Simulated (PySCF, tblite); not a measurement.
# F₃H₄NSiSn: geometry, vibrations, single-point energies

Aim: compute the geometry, vibrations, single-point energies of F₃H₄NSiSn (`[F][Sn]([F])([F])[NH][SiH3]`).

Programs: tblite 0.8.0 and PySCF 2.14.0, with routines of our own; each step states its level. All values are computed. Atoms count from 0.

3 further runs of the same task are left out: 3 for a known fault of the program.

## (1) The starting structure

10 atoms, charge 0, multiplicity 1; geometry from: start built from the parent or by distance geometry.

## (2) Geometry optimisation with GFN2-xTB

The job: settings as JSON, then the geometry in Å.

```
{"job": {"kind": "relax", "xc": "GFN2-xTB", "basis": "xTB"}, "charge": 0, "multiplicity": 1}
Sn    -0.635600     1.405800    -0.282700
F     -2.176000     0.933700    -1.424800
F     -1.431200     1.745800     1.446700
F     -0.013700     3.120900    -0.980600
N      0.803100     0.051500    -0.160900
Si     0.536000    -1.560800     0.474700
H      1.343900     0.096400    -1.040700
H     -0.417100    -2.322000    -0.285500
H      0.122300    -1.348800     1.856600
H      1.886200    -2.113200     0.352200
```

Command:

```console
> OMP_NUM_THREADS=1 python redox_run.py task.json out
```

The driver reads the jobs from task.json and runs them one after another.

What it wrote:

```text
step      E/eV     max force
  0    -627.64768    0.971
  1    -627.66762    0.273
  2    -627.67070    0.128
  3    -627.67209    0.081
  4    -627.67241    0.057
  5    -627.67263    0.035
  6    -627.67275    0.032
  7    -627.67289    0.037
  8    -627.67300    0.033
  9    -627.67307    0.022
 10    -627.67310    0.017
 11    -627.67314    0.017
 12    -627.67317    0.020
 13    -627.67321    0.020
 14    -627.67324    0.014
 15    -627.67326    0.010
 16    -627.67327    0.010
 17    -627.67328    0.013
 18    -627.67330    0.016
 19    -627.67332    0.016
 20    -627.67333    0.011
 21    -627.67334    0.008
```

Along the way:

| step | energy from step 0 (eV) | largest force (eV/Å) |
| --- | --- | --- |
| 0 | 0.0000 | 0.9714 |
| 1 | -0.0199 | 0.2734 |
| 2 | -0.0230 | 0.1279 |
| 3 | -0.0244 | 0.0808 |
| 4 | -0.0247 | 0.0572 |
| 5 | -0.0249 | 0.0354 |
| 6 | -0.0251 | 0.0324 |
| 7 | -0.0252 | 0.0371 |
| 8 | -0.0253 | 0.0329 |
| 9 | -0.0254 | 0.0217 |
| 10 | -0.0254 | 0.0172 |
| 11 | -0.0255 | 0.0168 |
| 12 | -0.0255 | 0.0202 |
| 13 | -0.0255 | 0.0198 |
| 14 | -0.0256 | 0.0145 |
| 15 | -0.0256 | 0.0099 |
| 16 | -0.0256 | 0.0104 |
| 17 | -0.0256 | 0.0132 |
| 18 | -0.0256 | 0.0163 |
| 19 | -0.0256 | 0.0161 |
| 20 | -0.0256 | 0.0112 |
| 21 | -0.0257 | 0.0079 |

Distances of close pairs at the start and the end, largest changes first:

| bond | before (Å) | after (Å) | change (Å) |
| --- | --- | --- | --- |
| Sn0–F1 | 1.975 | 1.945 | -0.030 |
| Si5–H7 | 1.437 | 1.465 | +0.028 |
| N4–H6 | 1.034 | 1.013 | -0.021 |
| Sn0–F3 | 1.953 | 1.934 | -0.019 |
| Sn0–N4 | 1.980 | 1.993 | +0.014 |
| Sn0–F2 | 1.934 | 1.925 | -0.009 |
| N4–Si5 | 1.754 | 1.761 | +0.008 |
| Si5–H9 | 1.464 | 1.463 | -0.001 |

The end geometry stands in the next job.

## (3) Infrared spectrum with GFN2-xTB

The job: settings as JSON, then the geometry in Å.

```
{"job": {"kind": "ir", "xc": "GFN2-xTB", "basis": "xTB"}, "charge": 0, "multiplicity": 1}
Sn    -0.648956     1.411576    -0.283719
F     -2.165664     0.931662    -1.403299
F     -1.438310     1.757772     1.437790
F     -0.010610     3.102459    -0.971889
N      0.807932     0.055369    -0.176266
Si     0.546851    -1.558563     0.479272
H      1.349854     0.090224    -1.031026
H     -0.429027    -2.332253    -0.292563
H      0.109754    -1.341459     1.852109
H      1.895952    -2.107498     0.344545
```

What it wrote:

```text
mode    cm-1     km/mol
  1      17.7      1.34
  2      60.1      2.76
  3      80.9      3.44
  4      97.8     12.64
  5      98.8     10.23
  6     115.3     30.95
  7     144.0      4.76
  8     157.6      4.93
  9     270.1     45.72
 10     418.7     23.73
 11     433.8    124.77
 12     437.5    117.10
 13     487.9     69.41
 14     555.4     92.22
 15     607.6     90.48
 16     725.1    212.92
 17     772.0    320.98
 18     776.9    238.01
 19     787.1    142.42
 20    1085.3     61.83
 21    2230.8    254.14
 22    2256.8    175.77
 23    2306.9    237.44
 24    3380.1      3.16
ZPE 109.482  H(298)-E 140.976  G(298)-E 11.114 kJ/mol  S 435.56 J/(mol K)
```

Which atoms move in the most intense modes:

| cm⁻¹ | km/mol | atoms |
| --- | --- | --- |
| 434 | 124.8 | F1 35 %, Sn0 18 %, F2 15 %, N4 12 % |
| 725 | 212.9 | H9 55 %, H8 36 % |
| 772 | 321.0 | N4 36 %, Si5 24 %, H7 15 % |
| 777 | 238.0 | H7 44 %, H8 23 %, Si5 14 %, N4 12 % |
| 787 | 142.4 | H9 31 %, H7 29 %, H8 24 %, N4 13 % |
| 2231 | 254.1 | H7 97 % |
| 2257 | 175.8 | H9 94 % |
| 2307 | 237.4 | H8 94 % |

## (4) Geometry optimisation at PBE-D3(BJ)/def2-SVP

Settings changed since step 3:

```diff
@@ -1,2 +1,2 @@
-{"job": {"kind": "ir", "xc": "GFN2-xTB", "basis": "xTB"}, "charge": 0, "multiplicity": 1}
+{"job": {"xc": "PBE", "basis": "def2-SVP", "d3": "d3bj", "grid": 1, "kind": "geom"}, "charge": 0, "multiplicity": 1}
 Sn    -0.648956     1.411576    -0.283719
```

What it wrote:

```text
step   0  E = -859.69167984  max force = 0.015032
step   1  E = -859.69429168  max force = 0.015680
step   2  E = -859.69093484  max force = 0.023178
step   3  E = -859.69584923  max force = 0.005037
step   4  E = -859.69613348  max force = 0.004616
step   5  E = -859.69623356  max force = 0.001803
step   6  E = -859.69634591  max force = 0.001715
step   7  E = -859.69638897  max force = 0.001881
step   8  E = -859.69656724  max force = 0.003561
step   9  E = -859.69675066  max force = 0.002375
step  10  E = -859.69692422  max force = 0.002685
step  11  E = -859.69709490  max force = 0.002093
step  12  E = -859.69709306  max force = 0.000858
step  13  E = -859.69711968  max force = 0.000640
step  14  E = -859.69713347  max force = 0.000573
step  15  E = -859.69714131  max force = 0.000353
optimisation converged
```

Run time: 2.1 min. Hardware: 1 thread of Arm Neoverse V1, shared host; peak memory 0.43 GiB.

Along the way: (the energy doesn't fall at every step)

| step | energy from step 0 (eV) | largest force component (eV/Å) |
| --- | --- | --- |
| 0 | 0.0000 | 0.7730 |
| 1 | -0.0711 | 0.8063 |
| 2 | 0.0203 | 1.1919 |
| 3 | -0.1135 | 0.2590 |
| 4 | -0.1212 | 0.2374 |
| 5 | -0.1239 | 0.0927 |
| 6 | -0.1270 | 0.0882 |
| 7 | -0.1281 | 0.0967 |
| 8 | -0.1330 | 0.1831 |
| 9 | -0.1380 | 0.1221 |
| 10 | -0.1427 | 0.1381 |
| 11 | -0.1474 | 0.1076 |
| 12 | -0.1473 | 0.0441 |
| 13 | -0.1480 | 0.0329 |
| 14 | -0.1484 | 0.0295 |
| 15 | -0.1486 | 0.0182 |

Close pairs (by a distance rule), those that changed most:

| bond | before (Å) | after (Å) | change (Å) |
| --- | --- | --- | --- |
| Si5–H8 | 1.457 | 1.499 | +0.042 |
| Si5–H9 | 1.463 | 1.504 | +0.041 |
| Si5–H7 | 1.465 | 1.505 | +0.040 |
| Sn0–N4 | 1.993 | 2.008 | +0.014 |
| N4–H6 | 1.013 | 1.026 | +0.013 |
| Sn0–F2 | 1.925 | 1.936 | +0.011 |
| Sn0–F3 | 1.934 | 1.939 | +0.005 |
| Sn0–F1 | 1.945 | 1.941 | -0.004 |

The next job starts from the end point, and lists it.

| at the end point | value |
| --- | --- |
| point group (found at 0.08 Å tolerance) | C1 |
| rotational constants (GHz, main isotopes) | 2.672, 1.002, 0.988 |
| dipole moment (D) | 3.37 |

## (5) Single point (F3H4NSiSn): BP86-D3(BJ)/ma-def2-SVP

Geometry: PBE-D3(BJ)/def2-SVP.

The job: settings as JSON, then the geometry in Å.

```
{"job": {"kind": "sp", "xc": "BP86", "basis": "ma-def2-SVP", "d3": "d3bj", "grid": 2}, "charge": 0, "multiplicity": 1}
Sn    -0.902596     1.336455    -0.213449
F     -2.554333     1.034232    -1.187827
F     -1.384908     1.340379     1.661761
F     -0.366030     3.125849    -0.734444
N      0.562917     0.005327    -0.546176
Si     0.853712    -1.460613     0.392681
H      1.065345     0.170110    -1.424852
H      0.529877    -2.707375    -0.385848
H     -0.047832    -1.351860     1.585640
H      2.294478    -1.527558     0.818703
```

What it wrote:

```text
coarse grid: 45352 points
cycle   1  E = -853.9760030306  dE = -1.651e+01  |g| = 3.819e+00  |ddm| = 1.277e+01
cycle   2  E = -665.5246358863  dE =  1.885e+02  |g| = 1.435e+01  |ddm| = 1.577e+02
cycle   3  E = -859.6522551011  dE = -1.941e+02  |g| = 1.632e+00  |ddm| = 1.582e+02
cycle   4  E = -858.5220972567  dE =  1.130e+00  |g| = 3.057e+00  |ddm| = 4.373e+00
cycle   5  E = -860.3619174832  dE = -1.840e+00  |g| = 3.061e-01  |ddm| = 2.674e+00
cycle   6  E = -860.3140902041  dE =  4.783e-02  |g| = 6.048e-01  |ddm| = 7.493e-01
cycle   7  E = -860.3814259660  dE = -6.734e-02  |g| = 3.529e-02  |ddm| = 4.456e-01
cycle   8  E = -860.3815620628  dE = -1.361e-04  |g| = 3.001e-02  |ddm| = 6.450e-02
cycle   9  E = -860.3817148961  dE = -1.528e-04  |g| = 7.528e-03  |ddm| = 2.478e-02
cycle  10  E = -860.3817261910  dE = -1.129e-05  |g| = 9.658e-04  |ddm| = 8.088e-03
cycle  11  E = -860.3817264124  dE = -2.214e-07  |g| = 3.640e-04  |ddm| = 1.715e-03
final grid: 93264 points
cycle  12  E = -860.3813153345  dE = -2.056e-07  |g| = 1.049e-03  |ddm| = 2.985e-03
cycle  13  E = -860.3813146080  dE =  7.264e-07  |g| = 2.236e-03  |ddm| = 2.262e-03
cycle  14  E = -860.3813155308  dE = -9.228e-07  |g| = 1.680e-04  |ddm| = 1.676e-03
cycle  15  E = -860.3813155353  dE = -4.541e-09  |g| = 9.189e-05  |ddm| = 2.284e-04
converged SCF energy = -860.3813155353
```

Wall time 14 s (1 thread of Arm Neoverse V1, shared host); peak memory 0.46 GiB.

## (6) Single point (F₃H₄NSiSn+ (doublet)): BP86-D3(BJ)/ma-def2-SVP

Geometry: PBE-D3(BJ)/def2-SVP, that of another charge or spin state.

Settings changed since step 5:

```diff
@@ -1,2 +1,2 @@
-{"job": {"kind": "sp", "xc": "BP86", "basis": "ma-def2-SVP", "d3": "d3bj", "grid": 2}, "charge": 0, "multiplicity": 1}
+{"job": {"kind": "sp", "xc": "BP86", "basis": "ma-def2-SVP", "d3": "d3bj", "grid": 2}, "charge": 1, "multiplicity": 2}
 Sn    -0.902596     1.336455    -0.213449
```

What it wrote:

```text
final grid: 93264 points
cycle   1  E = -859.9963213386  dE =  8.489e-09  |g| = 1.406e-04  |ddm| = 2.191e-04
cycle   2  E = -859.9963212216  dE =  1.171e-07  |g| = 5.387e-04  |ddm| = 6.960e-04
cycle   3  E = -859.9963213475  dE = -1.259e-07  |g| = 2.925e-05  |ddm| = 5.337e-04
cycle   4  E = -859.9963213483  dE = -8.506e-10  |g| = 1.153e-05  |ddm| = 5.976e-05
converged SCF energy = -859.9963213483
```

It took 46 s on 1 thread of Arm Neoverse V1, shared host; peak memory 0.47 GiB.

## (7) Geometry optimisation with GFN2-xTB

This step treats F3H4NSiSn+ (doublet), labelled `[F][Sn]([F])([F])[NH+][SiH3]` (the label fixes atoms and charge, not where charge and spin sit).

The job: settings as JSON, then the geometry in Å.

```
{"job": {"kind": "relax", "xc": "GFN2-xTB", "basis": "xTB"}, "charge": 1, "multiplicity": 2}
Sn    -0.886400     1.330300    -0.218700
F     -2.565100     1.042900    -1.210800
F     -1.367500     1.332800     1.665000
F     -0.368500     3.140500    -0.755000
N      0.559700     0.001500    -0.534800
Si     0.842700    -1.462300     0.383900
H      1.065800     0.175900    -1.435900
H      0.541300    -2.698400    -0.380800
H     -0.038800    -1.358700     1.584400
H      2.285100    -1.530200     0.824000
```

What it wrote:

```text
step      E/eV     max force
  0    -612.64260    2.465
  1    -612.78213    1.412
  2    -612.85358    0.435
  3    -612.86653    0.323
  4    -612.88062    0.328
  5    -612.89837    0.464
  6    -612.92250    0.566
  7    -612.94642    0.550
  8    -612.96437    0.327
  9    -612.97081    0.195
 10    -612.97295    0.141
 11    -612.97553    0.174
 12    -612.97788    0.174
 13    -612.98030    0.204
 14    -612.98240    0.167
 15    -612.98450    0.150
 16    -612.98628    0.132
 17    -612.98745    0.080
 18    -612.98803    0.060
 19    -612.98842    0.068
 20    -612.98895    0.091
 21    -612.98965    0.095
 22    -612.99030    0.093
 23    -612.99069    0.058
 24    -612.99092    0.040
 25    -612.99115    0.042
 26    -612.99142    0.050
 27    -612.99168    0.047
 28    -612.99184    0.027
 29    -612.99191    0.020
 30    -612.99196    0.026
 31    -612.99202    0.037
 32    -612.99213    0.040
 33    -612.99229    0.052
 34    -612.99245    0.051
 35    -612.99256    0.030
 36    -612.99261    0.016
 37    -612.99263    0.015
 38    -612.99266    0.017
 39    -612.99270    0.023
 40    -612.99277    0.029
 41    -612.99285    0.031
 42    -612.99292    0.019
 43    -612.99295    0.010
 44    -612.99296    0.009
```

The steps of the relaxation: (not every step is listed)

| step | energy from step 0 (eV) | largest force (eV/Å) |
| --- | --- | --- |
| 0 | 0.0000 | 2.4652 |
| 1 | -0.1395 | 1.4115 |
| 2 | -0.2110 | 0.4346 |
| 3 | -0.2239 | 0.3234 |
| 4 | -0.2380 | 0.3281 |
| 5 | -0.2558 | 0.4643 |
| 6 | -0.2799 | 0.5657 |
| 7 | -0.3038 | 0.5502 |
| 8 | -0.3218 | 0.3271 |
| 11 | -0.3329 | 0.1743 |
| 14 | -0.3398 | 0.1668 |
| 17 | -0.3448 | 0.0804 |
| 20 | -0.3464 | 0.0909 |
| 23 | -0.3481 | 0.0578 |
| 26 | -0.3488 | 0.0498 |
| 29 | -0.3493 | 0.0196 |
| 32 | -0.3495 | 0.0399 |
| 35 | -0.3500 | 0.0297 |
| 38 | -0.3501 | 0.0168 |
| 39 | -0.3501 | 0.0226 |
| 40 | -0.3502 | 0.0285 |
| 41 | -0.3502 | 0.0306 |
| 42 | -0.3503 | 0.0194 |
| 43 | -0.3503 | 0.0103 |
| 44 | -0.3504 | 0.0091 |

Close pairs (by a distance rule), those that changed most:

| bond | before (Å) | after (Å) | change (Å) |
| --- | --- | --- | --- |
| Sn0–N4 | 1.989 | 2.103 | +0.114 |
| Sn0–F1 | 1.971 | 1.909 | -0.062 |
| Sn0–F3 | 1.958 | 1.910 | -0.047 |
| Si5–H8 | 1.493 | 1.456 | -0.037 |
| N4–H6 | 1.048 | 1.017 | -0.031 |
| Sn0–F2 | 1.944 | 1.915 | -0.029 |
| Si5–H7 | 1.484 | 1.508 | +0.024 |
| N4–Si5 | 1.751 | 1.731 | -0.020 |

The end geometry stands in the next job.

(Continued in part 2 of 2.)
